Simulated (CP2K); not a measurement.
**C2H8BN (SMILES BN(C)C): AM1**

What is the vertical ionisation energy of C2H8BN at AM1? 

Program for the calculation: CP2K 2026.2.

2 further runs of the same task are left out: 1 that didn't finish, 1 set aside as unsound or not needed.

### Step 1. The structure to begin with

The species is C2H8BN (12 atoms), meant as a singlet with charge 0. As SMILES, `BN(C)C`. The coordinates come from a PBE0-D4/def2-TZVP relaxation.

Bond lengths: B1–N2 1.385 Å, N2–C3 1.445 Å, N2–C4 1.445 Å, B1–H5 1.198 Å, B1–H6 1.198 Å, C3–H7 1.096 Å, C3–H8 1.088 Å, C3–H9 1.096 Å, C4–H10 1.096 Å, C4–H11 1.088 Å, C4–H12 1.096 Å. Some angles: B1–N2–C3 123.4°, B1–N2–C4 123.4°, C3–N2–C4 113.1°, N2–B1–H5 118.9°, N2–B1–H6 118.9°, N2–C3–H7 110.9°, N2–C3–H8 109.9°, N2–C3–H9 110.9°, N2–C4–H10 110.9°, N2–C4–H11 109.9°.

### Step 2. The energy at AM1

Contents of gas.inp:

```
&GLOBAL
  PROJECT_NAME gas
  RUN_TYPE ENERGY
  PRINT_LEVEL MEDIUM
&END GLOBAL

&FORCE_EVAL
  METHOD Quickstep
  &DFT
    CHARGE 0
    MULTIPLICITY 1
    &QS
      METHOD AM1
      EPS_DEFAULT 1.0E-10
      &SE
        &COULOMB
          CUTOFF [angstrom] 50
          RC_RANGE [angstrom] 0
        &END COULOMB
        &EXCHANGE
          CUTOFF [angstrom] 50
          RC_RANGE [angstrom] 0
        &END EXCHANGE
      &END SE
    &END QS
    &POISSON
      PERIODIC NONE
      POISSON_SOLVER ANALYTIC
    &END POISSON
    &SCF
      SCF_GUESS ATOMIC
      EPS_SCF 1.0E-07
      MAX_SCF 30
      &OT ON
        MINIMIZER DIIS
        PRECONDITIONER FULL_ALL
      &END OT
      &OUTER_SCF
        EPS_SCF 1.0E-07
        MAX_SCF 5
      &END OUTER_SCF
    &END SCF
    ! extra output
    &PRINT
      &MOMENTS
        PERIODIC F
        REFERENCE COM
        MAX_MOMENT 1
      &END MOMENTS
      &MO_CUBES
        NLUMO 3
        NHOMO -1
        WRITE_CUBE F
      &END MO_CUBES
      &HIRSHFELD OFF
      &END HIRSHFELD
    &END PRINT
  &END DFT
  &SUBSYS
    ! box in angstrom
    &CELL
      ABC [angstrom] 14.8 15.6 15.5
      PERIODIC NONE
    &END CELL
    &COORD
      B     -0.114400     1.570600     0.019700
      N     -0.008500     0.190000     0.004900
      C     -0.578000    -0.663300     1.022900
      C      0.682700    -0.544600    -1.030100
      H      0.389000     2.200100    -0.866100
      H     -0.706400     2.097000     0.918000
      H     -1.301000    -1.362400     0.586800
      H     -1.083500    -0.057600     1.772800
      H      0.201000    -1.257500     1.514800
      H      0.002400    -1.239300    -1.536500
      H      1.089600     0.147000    -1.765500
      H      1.504000    -1.135200    -0.607700
    &END COORD
    &TOPOLOGY
      &CENTER_COORDINATES
      &END CENTER_COORDINATES
    &END TOPOLOGY
  &END SUBSYS
&END FORCE_EVAL
```

Run with:

```console
$ OMP_NUM_THREADS=1 cp2k.psmp gas.inp > gas.out
```

The program printed:

```text
CP2K| version string:                                       CP2K version 2026.2
[...]
 GLOBAL| Method name                                                        CP2K
[...]
 GLOBAL| Run type                                                         ENERGY
[...]
                             - Atoms:                                         12
[...]
                             - Spherical basis functions:                     24
[...]
 Number of electrons:                                                         24
[...]
     1 OT DIIS     0.15E+00    0.1     0.35946199       -18.4364864763 -1.84E+01
[...]
     9 OT DIIS     0.15E+00    0.0     0.00000006       -23.6334511679 -6.22E-12
  *** SCF run converged in     9 steps ***
  Core-core repulsion energy [eV]:                           1595.69502790963020
  Core Hamiltonian energy [eV]:                              -974.87675166324732
  Two-electron integral energy [eV]:                        -2527.83437566289649
  Electronic energy [eV]:                                   -2238.79393949469568
  Total energy [eV]:                                         -643.09891158506548
  Atomic reference energy [eV]:                               642.60849728312758
  Heat of formation [kcal/mol]:                               -11.30922336331327
[...]
 SE_DIPOLE| Moment [Debye]         -0.11712990       1.52709572       0.01632160
 SE_DIPOLE| Derivative [a.u.]       0.00000000       0.00000000       0.00000000
 *** WARNING in qs_scf_post_se.F:140 :: Printing of MO cube files not ***
 *** implemented for Semi-Empirical method.                           ***
 ENERGY| Total FORCE_EVAL ( QS ) energy [hartree]            -23.633451167905875
[...]
```

Wall time 3 s (1 thread of Intel Xeon at 2.70GHz, shared host); peak memory 0.19 GiB.

### Step 3. The doublet cation at the same level

Changes to gas.inp since step 2:

```diff
@@ -1,3 +1,3 @@
 &GLOBAL
-  PROJECT_NAME gas
+  PROJECT gas
   RUN_TYPE ENERGY
@@ -5,8 +5,8 @@
 &END GLOBAL
-
 &FORCE_EVAL
-  METHOD Quickstep
+  METHOD QS
   &DFT
-    CHARGE 0
-    MULTIPLICITY 1
+    CHARGE 1
+    MULTIPLICITY 2
+    LSD T
     &QS
@@ -33,3 +33,3 @@
       MAX_SCF 30
-      &OT ON
+      &OT
         MINIMIZER DIIS
@@ -42,3 +42,2 @@
     &END SCF
-    ! extra output
     &PRINT
@@ -59,5 +58,4 @@
   &SUBSYS
-    ! box in angstrom
     &CELL
-      ABC [angstrom] 14.8 15.6 15.5
+      ABC 14.8 15.6 15.5
       PERIODIC NONE
```

Run with:

```console
$ OMP_NUM_THREADS=1 cp2k.psmp -i gas.inp -o gas.out
```

The program printed:

```text
CP2K| version string:                                       CP2K version 2026.2
[...]
 GLOBAL| Method name                                                        CP2K
[...]
 GLOBAL| Run type                                                         ENERGY
[...]
                             - Atoms:                                         12
[...]
                             - Spherical basis functions:                     24
[...]
 Number of electrons:                                                         12
[...]
     1 OT DIIS     0.15E+00    0.1     0.19878181       -17.9443180863 -1.79E+01
[...]
    22 OT DIIS     0.15E+00    0.0     0.00000008       -23.2959663170 -1.99E-12
  *** SCF run converged in    22 steps ***
  Core-core repulsion energy [eV]:                           1595.69502790963020
  Core Hamiltonian energy [eV]:                              -951.98700642650817
  Two-electron integral energy [eV]:                        -2555.24700648707585
  Electronic energy [eV]:                                   -2229.61050967004621
  Total energy [eV]:                                         -633.91548176041579
  Atomic reference energy [eV]:                               642.60849728312758
  Heat of formation [kcal/mol]:                               200.46571614779614
[...]
 SE_DIPOLE| Moment [Debye]         -0.09499568       1.24295002       0.01360989
 SE_DIPOLE| Derivative [a.u.]       0.00000000       0.00000000       0.00000000
 *** WARNING in qs_scf_post_se.F:140 :: Printing of MO cube files not ***
 *** implemented for Semi-Empirical method.                           ***
 ENERGY| Total FORCE_EVAL ( QS ) energy [hartree]            -23.295966316967764
[...]
```

Run time: 5.1 s. Hardware: 1 thread of Intel Xeon at 2.70GHz, shared host; peak memory 0.19 GiB.

### Step 4. Results

Level: AM1.

| quantity | value |
| --- | --- |
| singlet C2H8BN: total energy | -23.63345 Eh |
| singlet C2H8BN: dipole moment | 1.53 D |
| singlet C2H8BN: heat of formation | -11.3 kcal/mol |
| doublet cation: total energy | -23.29597 Eh |
| doublet cation: heat of formation | 200.5 kcal/mol |
| vertical ionisation energy (to the doublet cation) | 9.183 eV |

Removing an electron at fixed nuclei costs 9.18 eV (212 kcal/mol).
